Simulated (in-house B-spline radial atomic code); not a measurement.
# Es⁺: excited configurations

Aim: the energies of several excited configurations of Es⁺ above a reference configuration, each from its own self-consistent run.

Program: in-house B-spline radial atomic code version 1. Level of theory: scalar-relativistic (spin-free one-electron X2C) r2SCAN0, spin-polarised, spherical density, exact exchange averaged over the configuration, Fermi nucleus, basis-set limit. These are calculated values, not measurements, unless marked.

**1. What is computed**

```
element       : einsteinium (Z = 99)
charge        : +1
electrons     : 98
configuration : [Rn] 5f11 7s1
Hamiltonian   : scalar-relativistic (X2C)
nucleus       : Fermi, rms radius 5.850 fm
```

The outer shells:

[Rn] 5f11 7s1
```
[Rn] core
5f [↑↓][↑↓][↑↓][↑↓][↑ ][↑ ][↑ ]
7s [↑ ]
```

Where spins are not typed, each open shell is filled with up spins first.

**2. Reference run**

Settings, as recorded:

```ini
Z = 99
electrons = 98.0
configuration = [Rn] 5f11 7s1
hamiltonian = x2c
method = r2scan0
spin_polarised = True
nucleus = fermi
rms_radius = 5.850476623640732
mass_number = 252
atomic_mass = 252.082979173
speed_of_light = 137.035999084
exact_exchange = averaged over the configuration
```

Started as:

```console
$ python run_scf.py task.json out
```

task.json lists these runs, among others, and the program works through them in turn.

The program writes no log. Results of the run, from its result record (rounded, main fields):

```text
status: converged
scf [iteration, energy, orbital gradient]:
  - [1, -33839.7181067, 0.269]
  - [2, -33839.7452258, 0.00696]
  - [3, -33839.7462678, 0.00297]
  - [4, -33839.7464226, 0.00129]
  - [5, -33839.7463855, 0.00127]
  - [6, -33839.7464546, 0.000225]
  - [7, -33839.7464564, 5.96e-05]
  - [8, -33839.7464566, 1.04e-05]
  - [9, -33839.7464566, 1.93e-06]
  - [10, -33839.7464566, 3.05e-07]
energy [hartree]: {"total": -33839.7464566, "kinetic": 43308.3405605, "nuclear": -89115.9492297, "coulomb": 12525.6803122, "exact_exchange": -137.142146663, "xc": -420.675952968}
orbitals [hartree, bohr; first row names the columns]:
  - ["name", "occ", "eps", "<r>", "<r^2>", "<1/r>", "r_max"]
  - ["1s up", 1.0, -5095.2992, 0.011209, 0.00018456, 166.84, 0.0059488]
  - ["1s down", 1.0, -5095.2986, 0.011209, 0.00018456, 166.84, 0.0059488]
  - ["2s up", 1.0, -982.93296, 0.05002, 0.0030435, 40.459, 0.042709]
  - ["2s down", 1.0, -982.93241, 0.05002, 0.0030435, 40.459, 0.042709]
  - ["2p up", 3.0, -802.26962, 0.047755, 0.0028187, 27.417, 0.036557]
  - ["2p down", 3.0, -802.26914, 0.047754, 0.0028187, 27.417, 0.036557]
  - ["3s up", 1.0, -255.40243, 0.13135, 0.019925, 14.063, 0.12236]
  - ["3s down", 1.0, -255.37865, 0.13134, 0.019924, 14.064, 0.12236]
  - ["3p up", 3.0, -205.63678, 0.13669, 0.02182, 10.675, 0.1261]
  - ["3p down", 3.0, -205.6111, 0.13668, 0.021818, 10.675, 0.1261]
  - ["3d up", 5.0, -163.53026, 0.12617, 0.01861, 9.4927, 0.10406]
  - ["3d down", 5.0, -163.50764, 0.12616, 0.018607, 9.4934, 0.10405]
  - ["4s up", 1.0, -68.625518, 0.28379, 0.091077, 5.8724, 0.27186]
  - ["4s down", 1.0, -68.6135, 0.28383, 0.091096, 5.8709, 0.27189]
  - ["4p up", 3.0, -52.224966, 0.30698, 0.10719, 4.7228, 0.29221]
  - ["4p down", 3.0, -52.216501, 0.307, 0.1072, 4.722, 0.29224]
  - ["4d up", 5.0, -36.251087, 0.31938, 0.11738, 4.1669, 0.29634]
  - ["4d down", 5.0, -36.240734, 0.31937, 0.11736, 4.1665, 0.29637]
  - ["5s up", 1.0, -16.073513, 0.58174, 0.37839, 2.5853, 0.55623]
  - ["5s down", 1.0, -16.00506, 0.5807, 0.37704, 2.5922, 0.5556]
  - ["5p up", 3.0, -10.81384, 0.65436, 0.48067, 2.118, 0.61777]
  - ["5p down", 3.0, -10.720424, 0.65295, 0.47867, 2.1243, 0.6168]
  - ["4f up", 7.0, -20.538098, 0.31023, 0.11183, 3.803, 0.25417]
  - ["4f down", 7.0, -20.513707, 0.31029, 0.11186, 3.8019, 0.25429]
  - ["5d up", 5.0, -5.3770143, 0.76129, 0.65851, 1.7521, 0.69264]
  - ["5d down", 5.0, -5.2539206, 0.75988, 0.65638, 1.7569, 0.69123]
  - ["6s up", 1.0, -2.5471586, 1.2855, 1.8505, 1.064, 1.171]
  - ["6s down", 1.0, -2.4682684, 1.2963, 1.882, 1.0518, 1.1757]
  - ["6p up", 3.0, -1.2754252, 1.6141, 2.9466, 0.80636, 1.4109]
  - ["6p down", 3.0, -1.2226178, 1.6238, 2.9751, 0.79784, 1.4199]
  - ["5f up", 7.0, -0.52331155, 1.1344, 1.5941, 1.1846, 0.84672]
  - ["5f down", 4.0, -0.43256841, 1.1602, 1.6879, 1.1683, 0.8481]
  - ["7s up", 1.0, -0.38359399, 3.5793, 14.339, 0.34888, 3.1451]
sum_r [bohr^k]: {"-1": 956.8752, "1": 53.84702, "2": 67.9003}
```

Run time: 1.2 s. Hardware: 1 thread, shared host.

Meta-GGA runs start from a PBE run whose iterations are not counted.

**3. [Rn] 5f11 6d1**

Settings: those of step 2 with these lines changed.

```diff
@@ -2,3 +2,3 @@
 electrons = 98.0
-configuration = [Rn] 5f11 7s1
+configuration = [Rn] 5f11 6d1
 hamiltonian = x2c
```

Result record:

```text
status: converged
scf [iteration, energy, orbital gradient]:
  - [1, -33839.6067246, 0.269]
  - [2, -33839.6329804, 0.00686]
  - [3, -33839.6341515, 0.00327]
  - [4, -33839.6343526, 0.00139]
  - [5, -33839.6342535, 0.00177]
  - [6, -33839.6343982, 0.00019]
  - [7, -33839.6343993, 5.65e-05]
  - [8, -33839.6343995, 4.82e-06]
  - [9, -33839.6343995, 1.9e-06]
  - [10, -33839.6343995, 1.29e-07]
energy [hartree]: {"total": -33839.6343995, "kinetic": 43307.9305553, "nuclear": -89119.0445891, "coulomb": 12529.3162973, "exact_exchange": -137.121773926, "xc": -420.714888963}
orbitals [hartree, bohr; first row names the columns]:
  - ["name", "occ", "eps", "<r>"]
  - ["1s up", 1.0, -5095.2639, 0.011209]
  - ["1s down", 1.0, -5095.2642, 0.011209]
  - ["2s up", 1.0, -982.89606, 0.05002]
  - ["2s down", 1.0, -982.8953, 0.05002]
  - ["2p up", 3.0, -802.23282, 0.047755]
  - ["2p down", 3.0, -802.23198, 0.047754]
  - ["3s up", 1.0, -255.3657, 0.13135]
  - ["3s down", 1.0, -255.34256, 0.13134]
  - ["3p up", 3.0, -205.60026, 0.13669]
  - ["3p down", 3.0, -205.57499, 0.13668]
  - ["3d up", 5.0, -163.49384, 0.12617]
  - ["3d down", 5.0, -163.47125, 0.12616]
  - ["4s up", 1.0, -68.588692, 0.28379]
  - ["4s down", 1.0, -68.577207, 0.28383]
  - ["4p up", 3.0, -52.188302, 0.30697]
  - ["4p down", 3.0, -52.180154, 0.307]
  - ["4d up", 5.0, -36.21456, 0.31938]
  - ["4d down", 5.0, -36.204326, 0.31937]
  - ["5s up", 1.0, -16.03598, 0.58173]
  - ["5s down", 1.0, -15.968068, 0.58069]
  - ["5p up", 3.0, -10.776173, 0.65424]
  - ["5p down", 3.0, -10.683188, 0.65292]
  - ["4f up", 7.0, -20.501532, 0.31023]
  - ["4f down", 7.0, -20.477447, 0.31029]
  - ["5d up", 5.0, -5.3378815, 0.76103]
  - ["5d down", 5.0, -5.2159336, 0.75969]
  - ["6s up", 1.0, -2.5052603, 1.2893]
  - ["6s down", 1.0, -2.423788, 1.2961]
  - ["6p up", 3.0, -1.243164, 1.6187]
  - ["6p down", 3.0, -1.1784642, 1.6289]
  - ["5f up", 7.0, -0.48424622, 1.1416]
  - ["5f down", 4.0, -0.39191179, 1.1629]
  - ["6d up", 1.0, -0.24924135, 3.0925]
sum_r [bohr^k]: {"-1": 956.9052, "1": 53.45155, "2": 65.38667}
energy_minus_base [hartree]: 0.112057105
```

Run time: 1.1 s. Hardware: 1 thread, shared host.

energy_minus_base is the energy less that of the reference run.

**4. [Xe] 4f14 5d10 5f11 6s2 6p5 7s1 8s1**

Settings: those of step 3 with these lines changed.

```diff
@@ -2,3 +2,3 @@
 electrons = 98.0
-configuration = [Rn] 5f11 6d1
+configuration = [Xe] 4f14 5d10 5f11 6s2 6p5 7s1 8s1
 hamiltonian = x2c
```

Result record:

```text
status: converged
scf [iteration, energy, orbital gradient]:
  - [1, -33838.5816479, 0.269]
  - [2, -33838.6085911, 0.00529]
  - [3, -33838.6091321, 0.00196]
  - [4, -33838.6091811, 0.000836]
  - [5, -33838.6091837, 0.000413]
  - [6, -33838.6091874, 0.000274]
  - [7, -33838.6091903, 3.87e-05]
  - [8, -33838.6091904, 4.72e-06]
  - [9, -33838.6091904, 8.86e-07]
energy [hartree]: {"total": -33838.6091904, "kinetic": 43307.0277962, "nuclear": -89085.0445691, "coulomb": 12496.8034023, "exact_exchange": -136.992007831, "xc": -420.40381192}
orbitals [hartree, bohr; first row names the columns]:
  - ["name", "occ", "eps", "<r>"]
  - ["1s up", 1.0, -5095.6138, 0.011209]
  - ["1s down", 1.0, -5095.6095, 0.011209]
  - ["2s up", 1.0, -983.23722, 0.05002]
  - ["2s down", 1.0, -983.23555, 0.05002]
  - ["2p up", 3.0, -802.57474, 0.047754]
  - ["2p down", 3.0, -802.57192, 0.047754]
  - ["3s up", 1.0, -255.6989, 0.13135]
  - ["3s down", 1.0, -255.67346, 0.13134]
  - ["3p up", 3.0, -205.93327, 0.13668]
  - ["3p down", 3.0, -205.90557, 0.13668]
  - ["3d up", 5.0, -163.82671, 0.12617]
  - ["3d down", 5.0, -163.80264, 0.12616]
  - ["4s up", 1.0, -68.922828, 0.28379]
  - ["4s down", 1.0, -68.907098, 0.28383]
  - ["4p up", 3.0, -52.522247, 0.30698]
  - ["4p down", 3.0, -52.510089, 0.307]
  - ["4d up", 5.0, -36.548267, 0.31939]
  - ["4d down", 5.0, -36.534849, 0.31937]
  - ["5s up", 1.0, -16.373685, 0.58179]
  - ["5s down", 1.0, -16.296033, 0.58088]
  - ["5p up", 3.0, -11.115122, 0.65456]
  - ["5p down", 3.0, -11.014428, 0.65331]
  - ["4f up", 7.0, -20.834732, 0.31024]
  - ["4f down", 7.0, -20.80767, 0.31029]
  - ["5d up", 5.0, -5.681752, 0.76183]
  - ["5d down", 5.0, -5.5512539, 0.75941]
  - ["5f up", 7.0, -0.82646033, 1.1106]
  - ["5f down", 4.0, -0.71595232, 1.1209]
  - ["6s up", 1.0, -2.8599605, 1.2787]
  - ["6s down", 1.0, -2.7163963, 1.2844]
  - ["6p up", 3.0, -1.566678, 1.583]
  - ["6p down", 2.0, -1.4611834, 1.5935]
  - ["7s up", 1.0, -0.52654564, 3.2178]
  - ["8s up", 1.0, -0.18761873, 7.1668]
sum_r [bohr^k]: {"-1": 956.5646, "1": 58.53392, "2": 116.7283}
energy_minus_base [hartree]: 1.1372662
```

Wall time 1 s (1 thread, shared host).

[end of part 1 of 2]
